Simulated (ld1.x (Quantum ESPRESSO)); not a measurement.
# Pseudopotential generation for arsenic: TM, LDA (PZ)

Aim: build the potential from the settings below, then test how well it stands in for the atom: other configurations, scattering, ghost states and the plane-wave cutoff that it needs.

Method: ld1.x (Quantum ESPRESSO) 7.5, LDA (PZ), scalar-relativistic.

### 1 The design

The settings as typed:

```
element                        : arsenic (As, Z = 33)
type                           : norm-conserving Troullier–Martins (Kleinman–Bylander form)
frozen core                    : [Ne]
valence charge                 : 23
reference configuration        : 3s2 3p6 3d10 4s2 4p2 (charge +1)
partial waves                  : 3s (bound): rc 0.90 bohr; 3p (bound): rc 0.95 bohr; 3d (bound): rc 1.15 bohr
occupied shells without a wave : 4p, 4s
local potential                : all-electron potential smoothed inside 0.80 bohr (lloc = -1)
core correction                : Bessel-smoothed model core, default radius (core density twice the valence density)
```

The nodes and maxima of the atom's own shells, from an earlier all-electron run, set the scale for the radii.

All-electron outer shells of the reference configuration (LDA (PZ), scalar-relativistic, ld1.x):

```tsv
shell	level (eV)	outermost node (bohr)	outermost maximum (bohr)
2s	-1494.18	0.06	0.17
2p	-1312.83	–	0.14
3s	-199.30	0.25	0.52
3p	-143.22	0.22	0.52
3d	-50.68	–	0.47
4s	-23.61	0.73	1.59
4p	-13.54	0.78	1.90
```

### 2 Generation

As.in reads:

```
 &input
   title='As', zed=33., rel=1, dft='PZ', iswitch=3,
   config='[Ar] 3d10 4s2 4p2',
   nld=3, rlderiv=1.25, eminld=-17.0, emaxld=5.0, deld=0.04
 /
 &inputp
   pseudotype=2, tm=.true., lloc=-1, rcloc=0.80,
   nlcc=.true., new_core_ps=.true.,
   file_pseudopw='As.UPF', file_wfcaegen='ae.wfc', file_wfcncgen='nc.wfc', file_beta='beta', file_chi='chi'
 /
3
3S  1  0   2.00   0.00  0.90  0.90  0.0
3P  2  1   6.00   0.00  0.95  0.95  0.0
3D  3  2  10.00   0.00  1.15  1.15  0.0
 &test
   configts(1)='3s2 3p6 3d10 4s2 4p2'
 /
```

Run with:

```bash
$ ld1.x < As.in > As.out
```

What the program wrote to As.out (without the banner and most projector matrices):

```text
     Program LD1 v.7.5
     --------------------------- All-electron run ----------------------------

     As
     scalar relativistic calculation

     atomic number is 33.00
     dft =PZ   lsd =0 sic =0 latt =0  beta=0.20 tr2=1.0E-14
     Exchange-correlation= PZ
                           (   1   1   0   0   0   0   0)
     mesh =1209 r(mesh) =  99.83237 a.u. xmin = -7.00 dx = 0.01250
     1 Ry =  13.60569312 eV, c = 137.03599908

     n l     nl                  e(Ry)          e(Ha)          e(eV)
     1 0     1S 1( 2.00)      -860.5746      -430.2873    -11708.7141
     2 0     2S 1( 2.00)      -109.8200       -54.9100     -1494.1777
     2 1     2P 1( 6.00)       -96.4910       -48.2455     -1312.8268
     3 0     3S 1( 2.00)       -14.6486        -7.3243      -199.3047
     3 1     3P 1( 6.00)       -10.5264        -5.2632      -143.2184
     3 2     3D 1(10.00)        -3.7246        -1.8623       -50.6758
     4 0     4S 1( 2.00)        -1.7351        -0.8676       -23.6073
     4 1     4P 1( 2.00)        -0.9955        -0.4978       -13.5447

     final scf error:  8.1E-15 reached in  28 iterations

     Etot =   -4514.816057 Ry,   -2257.408029 Ha,  -61427.201784 eV

     Ekin =    4600.143495 Ry,    2300.071748 Ha,   62588.140718 eV
     Encl =  -10866.521242 Ry,   -5433.260621 Ha, -147846.553336 eV
     Eh   =    1912.037446 Ry,     956.018723 Ha,   26014.594736 eV
     Exc  =    -160.475757 Ry,     -80.237878 Ha,   -2183.383901 eV

     normalization and overlap integrals

     s(1S/1S) =  1.000000  <r> =   0.0456  <r2> =    0.0028  r(max) =   0.0299
     s(2S/2S) =  1.000000  <r> =   0.2031  <r2> =    0.0486  r(max) =   0.1701
     s(2P/2P) =  1.000000  <r> =   0.1774  <r2> =    0.0385  r(max) =   0.1358
     s(3S/3S) =  1.000000  <r> =   0.5995  <r2> =    0.4144  r(max) =   0.5239
     s(3P/3P) =  1.000000  <r> =   0.6179  <r2> =    0.4490  r(max) =   0.5239
     s(3D/3D) =  1.000000  <r> =   0.6777  <r2> =    0.5808  r(max) =   0.4740
     s(4S/4S) =  1.000000  <r> =   1.8688  <r2> =    3.9968  r(max) =   1.5936
     s(4P/4P) =  1.000000  <r> =   2.3023  <r2> =    6.1455  r(max) =   1.8984

     ------------------------ End of All-electron run ------------------------

     --------------------- Generating NC pseudopotential ---------------------

      Generating local potential from pseudized AE potential:
      Matching radius rcloc =   0.8000

      Local pseudo, rcloc= 0.801 Estimated cut-off energy=    37.79 Ry

      Computing core charge for nlcc:

       r > 0.27 : true rho core
      Core charge pseudized with two Bessel functions
      Integrated core pseudo-charge :  11.90

      Wfc   3S  rcut= 0.908  Using Troullier-Martins method

      Wfc   3P  rcut= 0.955  Using Troullier-Martins method

      Wfc   3D  rcut= 1.137  Using Troullier-Martins method

     ------------------- End of pseudopotential generation -------------------

     [... the all-electron block is printed once more ...]


     Computing logarithmic derivative in   1.24890
     Computing logarithmic derivative in   1.24890
     Computing the partial wave expansion
     R is outside the sphere for l=    0 j= 0.00
     R is outside the sphere for l=    1 j= 0.00
     R is outside the sphere for l=    2 j= 0.00

     ---------------------- Testing the pseudopotential ----------------------

     As
     scalar relativistic calculation

     atomic number is 33.00   valence charge is 23.00
     dft =PZ   lsd =0 sic =0 latt =0  beta=0.20 tr2=1.0E-14
     mesh =1209 r(mesh) =  99.83237 xmin = -7.00 dx = 0.01250

     n l     nl             e AE (Ry)        e PS (Ry)    De AE-PS (Ry)
     1 0     3S   1( 2.00)      -14.64862      -14.64863        0.00001
     2 1     3P   1( 6.00)      -10.52635      -10.52639        0.00003
     3 2     3D   1(10.00)       -3.72460       -3.72462        0.00002
     2 0     4S   1( 2.00)       -1.73510       -1.78432        0.04922  !
     3 1     4P   1( 2.00)       -0.99552       -0.96502       -0.03049  !

     eps = 5.2E-15  iter = 17

     Etot =   -4514.816057 Ry,   -2257.408029 Ha,  -61427.201784 eV
     Etotps =  -709.041520 Ry,    -354.520760 Ha,   -9647.001333 eV

     Ekin =     366.032435 Ry,     183.016217 Ha,    4980.124977 eV
     Encl =   -1433.559815 Ry,    -716.779908 Ha,  -19504.574921 eV
     Ehrt =     530.937938 Ry,     265.468969 Ha,    7223.778647 eV
     Ecxc =    -114.546140 Ry,     -57.273070 Ha,   -1558.479632 eV
     (Ecc =     -56.901309 Ry,     -28.450655 Ha,    -774.181753 eV)
     Epseu=     -57.905937 Ry,     -28.952968 Ha,    -787.850404 eV

     ---------------------- End of pseudopotential test ----------------------
```

Run time: 3.7 s. Hardware: 1 thread, shared host. This counts the later configuration tests of the new file too.

Partial waves on a coarse radial grid (AE all-electron, PS pseudo):

| r (bohr) | 3d AE | 3d PS |
| --- | --- | --- |
| 0.057 | 0.0536 | 0.0075 |
| 0.115 | 0.2526 | 0.0587 |
| 0.172 | 0.5133 | 0.1800 |
| 0.230 | 0.7652 | 0.3793 |
| 0.288 | 0.9638 | 0.6312 |
| 0.345 | 1.0965 | 0.8882 |
| 0.402 | 1.1721 | 1.1093 |
| 0.460 | 1.2012 | 1.2632 |
| 0.518 | 1.1940 | 1.3324 |
| 0.575 | 1.1622 | 1.3253 |
| 0.632 | 1.1142 | 1.2646 |
| 0.690 | 1.0552 | 1.1715 |
| 0.747 | 0.9916 | 1.0698 |
| 0.805 | 0.9246 | 0.9694 |
| 0.862 | 0.8586 | 0.8803 |
| 0.920 | 0.7930 | 0.8011 |
| 0.977 | 0.7310 | 0.7331 |
| 1.035 | 0.6710 | 0.6712 |
| 1.092 | 0.6154 | 0.6154 |
| 1.150 | 0.5624 | 0.5624 |
| 1.208 | 0.5132 | 0.5132 |
| 1.265 | 0.4685 | 0.4685 |
| 1.322 | 0.4271 | 0.4271 |
| 1.380 | 0.3884 | 0.3884 |
| 1.438 | 0.3528 | 0.3528 |
| 1.495 | 0.3208 | 0.3208 |

[end of part 1 of 2]
